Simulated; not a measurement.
# CH3NSn: energies of removing a hydrogen from a Python script

The task is energies of removing a hydrogen, for CH3NSn.

Computed with the Python package of the program. Level of theory: r2SCAN/x2c-TZVPPall.

## Step 1: The structure

Bond lengths: C1–N2 1.440 Å, C1–Sn3 2.032 Å, N2–Sn3 1.948 Å, C1–H4 1.052 Å, Sn3–H5 1.752 Å, Sn3–H6 1.764 Å. Angles: C1–N2–Sn3 72.0°, N2–C1–Sn3 65.7°, N2–C1–H4 150.6°, Sn3–C1–H4 143.7°, C1–Sn3–N2 42.4°, C1–Sn3–H5 117.9°, C1–Sn3–H6 117.8°, N2–Sn3–H5 108.5°, N2–Sn3–H6 108.4°, H5–Sn3–H6 124.0°.

The script holds or builds the structure itself.

## Step 2: The code

File ch3nsn.py:

```python
"""Cost of removing each kind of hydrogen from CH3NSn, fragments frozen."""

import dft as az


def total_energy(molecule, charge=0, unpaired=0):
    calc = (
        molecule.calculation()
        .basis(gaussian="x2c-TZVPPall")  # the orbital basis, by name
        .functional("r2scan")
    )
    if charge:
        calc = calc.charge(charge)
    if unpaired:
        calc = calc.spin("collinear", total=unpaired)
    return calc.run(threads=1, pin="off").report["free_energy_ev"]

def without(molecule, index):
    rest = az.Crystal.molecule()
    for i, site in enumerate(molecule.cartesian_sites):
        if i != index:
            rest = rest.atom(site.symbol, site.position_ang)
    return rest

geometry_ang = [
    ("C", (0.1517, -1.2525, 0.1056)),
    ("N", (-1.1543, -0.6784, -0.0917)),
    ("Sn", (0.143, 0.7738, -0.0503)),
    ("H", (0.7754, -2.0916, 0.2232)),
    ("H", (0.244, 1.4737, -1.6537)),
    ("H", (-0.1177, 1.7111, 1.4207)),
]
ch3nsn = az.Crystal.molecule()
for symbol, xyz in geometry_ang:
    ch3nsn = ch3nsn.atom(symbol, xyz)

whole = total_energy(ch3nsn, 0)
hydrogen = total_energy(az.Crystal.molecule().atom("H", (0, 0, 0)), 0, 1)
print(f"E(molecule) = {whole:.5f} eV, E(H) = {hydrogen:.5f} eV")
for index in [3, 5]:
    radical = total_energy(without(ch3nsn, index), 0, 1)
    print(f"H{index}: homolysis {96.485332 * (radical + hydrogen - whole):.1f} kJ/mol")
```

## Step 3: What the engine is handed

The package turns the script's settings into the engine's input (first run):

```yaml
crystal:
  periodic: [false, false, false]
  atoms:
    - { symbol: C, position_ang: [0.1517, -1.2525, 0.1056] }
    - { symbol: "N", position_ang: [-1.1543, -0.6784, -0.0917] }
    - { symbol: Sn, position_ang: [0.143, 0.7738, -0.0503] }
    - { symbol: H, position_ang: [0.7754, -2.0916, 0.2232] }
    - { symbol: H, position_ang: [0.244, 1.4737, -1.6537] }
    - { symbol: H, position_ang: [-0.1177, 1.7111, 1.4207] }
basis:
  gaussian:
    orbitals: x2c-TZVPPall
hamiltonian:
  xc: r2scan
```

## Step 4: Launch

Launch:

```bash
$ python ch3nsn.py
```

The log of the run:

```text
E(molecule) = -170648.05906 eV, E(H) = -13.60389 eV
H3: homolysis 334.7 kJ/mol
H5: homolysis 287.6 kJ/mol
```

It took 54 s on 1 thread of Arm Neoverse V1, shared host; peak memory 0.3 GiB.

## Step 5: What changed from run to run

The engine's inputs for the other runs:

Run 2, against run 1:

```diff
@@ -4,6 +4 @@
-    - { symbol: C, position_ang: [0.1517, -1.2525, 0.1056] }
-    - { symbol: "N", position_ang: [-1.1543, -0.6784, -0.0917] }
-    - { symbol: Sn, position_ang: [0.143, 0.7738, -0.0503] }
-    - { symbol: H, position_ang: [0.7754, -2.0916, 0.2232] }
-    - { symbol: H, position_ang: [0.244, 1.4737, -1.6537] }
-    - { symbol: H, position_ang: [-0.1177, 1.7111, 1.4207] }
+    - { symbol: H, position_ang: [0.0, 0.0, 0.0] }
@@ -14,0 +10,3 @@
+magnetization:
+  spin_polarized: true
+  initial_magnetization: 1.0
```

Run 3, against run 1:

```diff
@@ -7 +6,0 @@
-    - { symbol: H, position_ang: [0.7754, -2.0916, 0.2232] }
@@ -14,0 +14,3 @@
+magnetization:
+  spin_polarized: true
+  initial_magnetization: 1.0
```

Run 4, against run 1:

```diff
@@ -9 +8,0 @@
-    - { symbol: H, position_ang: [-0.1177, 1.7111, 1.4207] }
@@ -14,0 +14,3 @@
+magnetization:
+  spin_polarized: true
+  initial_magnetization: 1.0
```

## Step 6: What the script built

Run 4 starts from these 5 atoms:

```xyz
5

C     0.152   -1.252    0.106
N    -1.154   -0.678   -0.092
Sn    0.143    0.774   -0.050
H     0.775   -2.092    0.223
H     0.244    1.474   -1.654
```

## Step 7: The engine's runs

From the records of these 4 runs:

| run | system | unpaired or total moment | energy (eV) | <S²> | SCF cycles | CPU time (s) |
| --- | --- | --- | --- | --- | --- | --- |
| 1 | CH3NSn | not set | -170648.0591 | 0.00 | 18 | 8.3 |
| 2 | H | 1 | -13.6039 | 0.75 | 8 | 0.3 |
| 3 | CH2NSn | 1 | -170630.9859 | 0.76 | 24 | 16 |
| 4 | CH2NSn | 1 | -170631.4744 | 0.76 | 55 | 29 |

Totals carry meaning only in balanced differences at one level of theory.

## Step 8: What came out

| quantity | value |
| --- | --- |
| weakest bond to hydrogen among those tried (homolysis) | H5 (counted from 0), 287.6 kJ/mol |
| runs compared | 4 |

The fragments aren't relaxed and zero-point energy is left out, so these aren't bond dissociation enthalpies. All 4 runs converged, in 8 to 55 cycles. What to keep in mind:
- The geometry is a force-field or estimated start, not a minimum of this method, and the basis set is short of its limit. All parts are taken at fixed geometry, without zero-point energy.
- The spin-orbit lowering of heavy atoms is left out.
